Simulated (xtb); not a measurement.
**GFN1-xTB run of C5H9B+ (SMILES B1[CH+][CH]CCC1)**

Aim: an optimisation with harmonic vibrations of C5H9B+. 

Program for the calculation: xtb 6.7.1.

4 further runs of the same task are left out: 4 set aside as unsound or not needed.

## Step 1: The structure to begin with

C5H9B+: 15 atoms, total charge +1, spin state doublet. SMILES: `B1[CH+][CH]CCC1`. The shape is that of a GFN2-xTB optimisation. This is one conformer, not always the lowest. The run starts from this shape.

Bond lengths: B1–C2 1.532 Å, C2–C3 1.340 Å, C3–C4 1.484 Å, C4–C5 1.519 Å, B1–C6 1.590 Å, C5–C6 1.506 Å, B1–H7 1.161 Å, C2–H8 1.086 Å, C3–H9 1.086 Å, C4–H10 1.094 Å, C4–H11 1.100 Å, C5–H12 1.095 Å, C5–H13 1.098 Å, C6–H14 1.090 Å, C6–H15 1.102 Å. Some angles: B1–C2–C3 121.9°, C2–B1–C6 111.2°, C2–C3–C4 123.6°, C3–C4–C5 112.5°, C4–C5–C6 113.2°, B1–C6–C5 117.6°, B1–C2–H8 117.6°, C3–C2–H8 120.4°, C2–B1–H7 126.5°, C6–B1–H7 122.1°.

## Step 2: An optimisation with harmonic vibrations at GFN1-xTB

The input, mol.xyz:

```xyz
15
C5H9B
B     -1.48995    -0.74296    -0.00196
C     -0.39220    -1.28456     0.91957
C      0.89924    -0.97425     0.74204
C      1.36275     0.19959    -0.03787
C      0.26331     1.22611    -0.25299
C     -1.04097     0.61609    -0.69386
H     -2.49818    -1.25995    -0.25287
H     -0.68823    -1.97720     1.70179
H      1.69103    -1.60012     1.14370
H      2.22261     0.66570     0.45193
H      1.75808    -0.19932    -0.98374
H      0.10822     1.80460     0.66323
H      0.60778     1.95274    -1.00017
H     -1.84574     1.35044    -0.67920
H     -0.95774     0.22311    -1.71960
```

On the command line:

```sh
$ xtb mol.xyz -c 1 -u 1 --gfn 1 --ohess vtight > run.log
```

The log of the run:

```text
* xtb version 6.7.1
[...]
          :  # basis functions                  42          :
[...]
          :  # electrons                        31          :
[...]
          :  Hamiltonian                  GFN1-xTB          :
[...]
          :  net charge                          1          :
          :  unpaired electrons                  1          :
[...]
   *** convergence criteria satisfied after 12 iterations ***
[...]
   *** GEOMETRY OPTIMIZATION CONVERGED AFTER 11 ITERATIONS ***
[...]
   *** convergence criteria satisfied after 3 iterations ***
[...]
         ::                     SUMMARY                     ::
         :::::::::::::::::::::::::::::::::::::::::::::::::::::
         :: total energy             -16.279368626179 Eh    ::
         :: gradient norm              0.000061018839 Eh/a0 ::
         :: HOMO-LUMO gap              3.076400464920 eV    ::
         ::.................................................::
         :: SCC energy               -16.534752662035 Eh    ::
         :: -> electrostatic           0.104025059032 Eh    ::
         :: repulsion energy           0.261094077686 Eh    ::
         :: dispersion energy         -0.005710041831 Eh    ::
         :: halogen bond corr.         0.000000000000 Eh    ::
         :: add. restraining           0.000000000000 Eh    ::
         :: total charge               1.000000000325 e     ::
         :::::::::::::::::::::::::::::::::::::::::::::::::::::
[...]
        16        1.0000           -0.6224396             -16.9374 (HOMO)
        17                         -0.5093839             -13.8610 (LUMO)
[...]
     #   Z sym  total        # sym  WBO       # sym  WBO       # sym  WBO
 ---------------------------------------------------------------------------
     1   5 B    3.160 --     2 C    1.059     7 H    0.942     6 C    0.878
                             3 C    0.106
     2   6 C    3.907 --     3 C    1.696     1 B    1.059     8 H    0.911
     3   6 C    3.922 --     2 C    1.696     4 C    1.038     9 H    0.931
                             1 B    0.106
     4   6 C    3.985 --     3 C    1.038     5 C    1.008    10 H    0.936
                            11 H    0.899
     5   6 C    3.993 --     6 C    1.044     4 C    1.008    12 H    0.958
                            13 H    0.906
     6   6 C    3.958 --     5 C    1.044    14 H    0.943    15 H    0.896
                             1 B    0.878
     7   1 H    0.997 --     1 B    0.942
     8   1 H    0.983 --     2 C    0.911
[...]
 projected vibrational frequencies (cm⁻¹)
eigval :       -0.00    -0.00    -0.00     0.00     0.00     0.00
eigval :      149.30   215.26   265.85   407.96   422.86   594.95
eigval :      612.08   664.35   751.13   784.20   813.96   829.96
eigval :      868.13   883.90   897.46   948.59   997.24  1021.76
eigval :     1055.98  1059.72  1118.95  1153.69  1178.18  1217.75
eigval :     1273.68  1321.71  1352.26  1364.70  1379.43  1489.47
Molecule has no symmetry elements
It seems to be the C1 point group
[...]
         ::                  THERMODYNAMIC                  ::
         :::::::::::::::::::::::::::::::::::::::::::::::::::::
         :: total free energy         -16.186181205985 Eh   ::
         ::.................................................::
         :: total energy              -16.279368626179 Eh   ::
         :: zero point energy           0.122314668435 Eh   ::
         :: G(RRHO) w/o ZPVE           -0.029127248241 Eh   ::
         :: G(RRHO) contrib.            0.093187420194 Eh   ::
         :::::::::::::::::::::::::::::::::::::::::::::::::::::
[...]
          | TOTAL ENERGY              -16.279368626179 Eh   |
          | TOTAL ENTHALPY            -16.149797252571 Eh   |
          | TOTAL FREE ENERGY         -16.186181205985 Eh   |
          | GRADIENT NORM               0.000061000738 Eh/α |
[...]
```

Standard error:

```text
normal termination of xtb
```

It also wrote xtbopt.xyz:

```text
15
 energy: -16.279368626179 gnorm: 0.000061018839 xtb: 6.7.1
B           -1.46409784411464       -0.74945634976132       -0.00866640498563
C           -0.39472638160891       -1.27517163045223        0.94771121032641
C            0.90537902983893       -0.98732566309960        0.74830569722147
C            1.36309190656494        0.19127359031132       -0.03479757002880
C            0.26328052957561        1.22247262822621       -0.25698968298899
C           -1.05504972376750        0.62663580232176       -0.69590443278715
H           -2.44218389997540       -1.31471646198533       -0.33729016461748
H           -0.71041972458956       -1.92334771939147        1.76272622186187
H            1.69981547844769       -1.62989529412376        1.12464983745978
H            2.21703756413598        0.66137169978572        0.46391866984060
H            1.76337943208134       -0.20928435308356       -0.97879203347699
H            0.12545689105135        1.81901330719681        0.65060249620219
H            0.60818634307934        1.91998228457913       -1.03236177283354
H           -1.86631296661065        1.35169369177499       -0.60847039510445
H           -1.01282663400380        0.29677446764895       -1.74464167615911
```

Run time: 2.1 s. Hardware: 1 thread of Intel Xeon Platinum 8259CL at 2.50GHz (Skylake/Cascade Lake), shared host.

## Step 3: What came out

At GFN1-xTB:

| quantity | value |
| --- | --- |
| total energy at the end | -16.27937 Eh |
| HOMO energy (partly filled) | -16.94 eV |
| LUMO energy | -13.86 eV |
| dispersion energy | -14.99 kJ/mol |
| lowest harmonic wavenumber | 149 cm⁻¹ |
| highest harmonic wavenumber | 3049 cm⁻¹ |
| zero-point energy | 321.1 kJ/mol |

In words: At the final geometry: Bond lengths: B1–C2 1.528 Å, C2–C3 1.346 Å, C3–C4 1.487 Å, C4–C5 1.524 Å, B1–C6 1.592 Å, C5–C6 1.512 Å, B1–H7 1.177 Å, C2–H8 1.088 Å, C3–H9 1.089 Å, C4–H10 1.095 Å, C4–H11 1.101 Å, C5–H12 1.095 Å, C5–H13 1.098 Å, C6–H14 1.092 Å, C6–H15 1.100 Å. Some angles: B1–C2–C3 120.6°, C2–B1–C6 112.8°, C2–C3–C4 123.0°, C3–C4–C5 113.0°, C4–C5–C6 113.9°, B1–C6–C5 116.1°, B1–C2–H8 118.1°, C3–C2–H8 121.2°, C2–B1–H7 126.3°, C6–B1–H7 120.6°. All 39 modes are real, so the shape is a minimum at this level.
